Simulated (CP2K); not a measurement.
# AM1 run of C2H7BFN (SMILES CCB(N)F)

What is the vertical singlet–triplet gap of C2H7BFN at AM1? 

The results are computed with CP2K 2026.2.

3 further runs of the same task are left out: 3 set aside as unsound or not needed.

### Step 1. The structure to begin with

The species is C2H7BFN (12 atoms), meant as a singlet with charge 0. SMILES: `CCB(N)F`. Geometry: relaxed at GFN2-xTB. This is one conformer, not always the lowest.

Bond lengths: C1–C2 1.532 Å, C2–B3 1.593 Å, B3–N4 1.387 Å, B3–F5 1.342 Å, C1–H6 1.087 Å, C1–H7 1.088 Å, C1–H8 1.088 Å, C2–H9 1.094 Å, C2–H10 1.091 Å, N4–H11 1.006 Å, N4–H12 1.004 Å. Some angles: C1–C2–B3 113.2°, C2–B3–N4 124.0°, C2–B3–F5 119.7°, N4–B3–F5 116.3°, C1–C2–H9 108.1°, C1–C2–H10 109.2°, B3–C2–H9 108.6°, B3–C2–H10 111.1°, C2–C1–H6 110.2°, C2–C1–H7 110.4°.

### Step 2. A single-point energy at AM1

run.inp

```
&GLOBAL
 PROJECT run
 RUN_TYPE ENERGY
 PRINT_LEVEL MEDIUM
&END GLOBAL

&FORCE_EVAL
 METHOD QS
 &DFT
  CHARGE 0
  MULTIPLICITY 1
  ! Quickstep
  &QS
   METHOD AM1
   EPS_DEFAULT 1.0E-10
   &SE
    &COULOMB
     CUTOFF [angstrom] 50
     RC_RANGE [angstrom] 0
    &END COULOMB
    &EXCHANGE
     CUTOFF [angstrom] 50
     RC_RANGE [angstrom] 0
    &END EXCHANGE
   &END SE
  &END QS
  &POISSON
   PERIODIC NONE
   POISSON_SOLVER ANALYTIC
  &END POISSON
  ! self-consistent field
  &SCF
   SCF_GUESS ATOMIC
   EPS_SCF 1.0E-07
   MAX_SCF 100
   ADDED_MOS 2
   &DIAGONALIZATION
    ALGORITHM STANDARD
   &END DIAGONALIZATION
   &MIXING
    METHOD DIRECT_P_MIXING
    ALPHA 0.4
   &END MIXING
  &END SCF
  &PRINT
   &MOMENTS
    PERIODIC F
    REFERENCE COM
    MAX_MOMENT 1
   &END MOMENTS
   &MO ON
    ENERGIES T
    OCCUPATION_NUMBERS T
    NDIGITS 6
    &EACH
     QS_SCF 0
    &END EACH
    ADD_LAST NUMERIC
   &END MO
   &HIRSHFELD OFF
   &END HIRSHFELD
  &END PRINT
 &END DFT
 ! structure
 &SUBSYS
  ! vacuum box
  &CELL
   ABC [angstrom] 21.2 19.1 18.6
   PERIODIC NONE
  &END CELL
  &COORD
   C     -1.683420     0.171040    -0.287390
   C     -0.329850    -0.542030    -0.373320
   B      0.897230     0.390210     0.028590
   N      1.973890    -0.032370     0.793580
   F      0.932400     1.663230    -0.395620
   H     -1.674170     1.068790    -0.900130
   H     -1.894360     0.463270     0.738910
   H     -2.486480    -0.477500    -0.632490
   H     -0.189240    -0.879340    -1.404050
   H     -0.358500    -1.441790     0.243910
   H      2.744030     0.574600     1.018830
   H      2.068480    -0.958120     1.169180
  &END COORD
  &TOPOLOGY
   &CENTER_COORDINATES
   &END CENTER_COORDINATES
  &END TOPOLOGY
 &END SUBSYS
&END FORCE_EVAL
```

The run is started by

```
$ OMP_NUM_THREADS=1 cp2k.psmp -i run.inp > run.out 2>&1
```

The program printed:

```text
CP2K| version string:                                       CP2K version 2026.2
[...]
 GLOBAL| Method name                                                        CP2K
[...]
 GLOBAL| Run type                                                         ENERGY
[...]
                             - Atoms:                                         12
[...]
                             - Spherical basis functions:                     27
[...]
 Number of electrons:                                                         30
[...]
     1 P_Mix/Diag. 0.40E+00    0.0     0.81302293       -32.7773205945 -3.28E+01
[...]
    17 DIIS/Diag.  0.76E-07    0.0     0.00000010       -41.0755234033 -1.59E-12
  *** SCF run converged in    17 steps ***
  Core-core repulsion energy [eV]:                           2235.86620822332634
  Core Hamiltonian energy [eV]:                             -1798.98967661259280
  Two-electron integral energy [eV]:                        -3109.19673209175062
  Electronic energy [eV]:                                   -3353.58804265846811
  Total energy [eV]:                                        -1117.72183443514132
  Atomic reference energy [eV]:                              1112.06244476723668
  Heat of formation [kcal/mol]:                              -130.50863647624917
[...]
 SE_DIPOLE| Moment [Debye]         -0.73821595       1.55151546      -0.89636346
 SE_DIPOLE| Derivative [a.u.]       0.00000000       0.00000000       0.00000000
 ENERGY| Total FORCE_EVAL ( QS ) energy [hartree]            -41.075523403262643
[...]
```

It took 0.45 s on 1 thread of Arm Neoverse N1, shared host; peak memory 0.14 GiB.

### Step 3. The triplet

molecule.inp

```
&GLOBAL
    PROJECT molecule
    RUN_TYPE ENERGY
    PRINT_LEVEL MEDIUM
&END
&FORCE_EVAL
    METHOD QS
    &DFT
        CHARGE 0
        MULTIPLICITY 3
        LSD T
        ! Quickstep
        &QS
            METHOD AM1
            EPS_DEFAULT 1.0E-10
            &SE
                &COULOMB
                    CUTOFF [angstrom] 50
                    RC_RANGE [angstrom] 0
                &END
                &EXCHANGE
                    CUTOFF [angstrom] 50
                    RC_RANGE [angstrom] 0
                &END
            &END
        &END
        &POISSON
            PERIODIC NONE
            POISSON_SOLVER ANALYTIC
        &END
        ! self-consistent field
        &SCF
            SCF_GUESS ATOMIC
            EPS_SCF 1.0E-07
            MAX_SCF 150
            ADDED_MOS 8
            &DIAGONALIZATION
                ALGORITHM STANDARD
            &END
            &MIXING
                METHOD DIRECT_P_MIXING
                ALPHA 0.4
            &END
        &END
        ! extra output
        &PRINT
            &MOMENTS
                PERIODIC F
                REFERENCE COM
                MAX_MOMENT 1
            &END
            &MO ON
                ENERGIES T
                OCCUPATION_NUMBERS T
                NDIGITS 6
                &EACH
                    QS_SCF 0
                &END
                ADD_LAST NUMERIC
            &END
            &HIRSHFELD OFF
            &END
        &END
    &END
    &SUBSYS
        ! vacuum box
        &CELL
            ABC [angstrom] 21.2 19.1 18.6
            PERIODIC NONE
        &END
        &COORD
            C     -1.683420     0.171040    -0.287390
            C     -0.329850    -0.542030    -0.373320
            B      0.897230     0.390210     0.028590
            N      1.973890    -0.032370     0.793580
            F      0.932400     1.663230    -0.395620
            H     -1.674170     1.068790    -0.900130
            H     -1.894360     0.463270     0.738910
            H     -2.486480    -0.477500    -0.632490
            H     -0.189240    -0.879340    -1.404050
            H     -0.358500    -1.441790     0.243910
            H      2.744030     0.574600     1.018830
            H      2.068480    -0.958120     1.169180
        &END
        &TOPOLOGY
            &CENTER_COORDINATES
            &END
        &END
    &END
&END
```

The run is started by

```
$ OMP_NUM_THREADS=1 cp2k.psmp -i molecule.inp -o molecule.out
```

The program printed:

```text
CP2K| version string:                                       CP2K version 2026.2
[...]
 GLOBAL| Method name                                                        CP2K
[...]
 GLOBAL| Run type                                                         ENERGY
[...]
                             - Atoms:                                         12
[...]
                             - Spherical basis functions:                     27
[...]
 Number of electrons:                                                         16
[...]
     1 P_Mix/Diag. 0.40E+00    0.0     0.51732869       -32.7773205945 -3.28E+01
[...]
    35 DIIS/Diag.  0.58E-07    0.0     0.00000010       -40.9187291160 -5.68E-14
  *** SCF run converged in    35 steps ***
  Core-core repulsion energy [eV]:                           2235.86620822332634
  Core Hamiltonian energy [eV]:                             -1774.10567332956202
  Two-electron integral energy [eV]:                        -3150.43155958524767
  Electronic energy [eV]:                                   -3349.32145312218563
  Total energy [eV]:                                        -1113.45524489885952
  Atomic reference energy [eV]:                              1112.06244476723668
  Heat of formation [kcal/mol]:                               -32.11873660032641
[...]
 SE_DIPOLE| Moment [Debye]         -1.20011818       1.19388367      -0.99704891
 SE_DIPOLE| Derivative [a.u.]       0.00000000       0.00000000       0.00000000
 ENERGY| Total FORCE_EVAL ( QS ) energy [hartree]            -40.918729116034434
[...]
```

Run time: 0.57 s. Hardware: 1 thread of Arm Neoverse N1, shared host; peak memory 0.14 GiB.

### Step 4. What came out

Level: AM1.

| quantity | value |
| --- | --- |
| singlet: total energy | -41.07552 Eh |
| singlet: dipole moment | 1.94 D |
| singlet: HOMO energy | -10.77 eV |
| singlet: LUMO energy | 2.46 eV |
| singlet: HOMO–LUMO gap | 13.23 eV |
| singlet: heat of formation | -130.5 kcal/mol |
| triplet: total energy | -40.91873 Eh |
| triplet: dipole moment | 1.96 D |
| triplet: HOMO energy (highest over α and β) | -6.16 eV |
| triplet: LUMO energy (lowest over α and β) | -1.39 eV |
| triplet: heat of formation | -32.1 kcal/mol |
| vertical energy of the triplet above the singlet | 4.267 eV |

In words: At this shape the triplet lies 4.27 eV (412 kJ/mol) above the singlet.
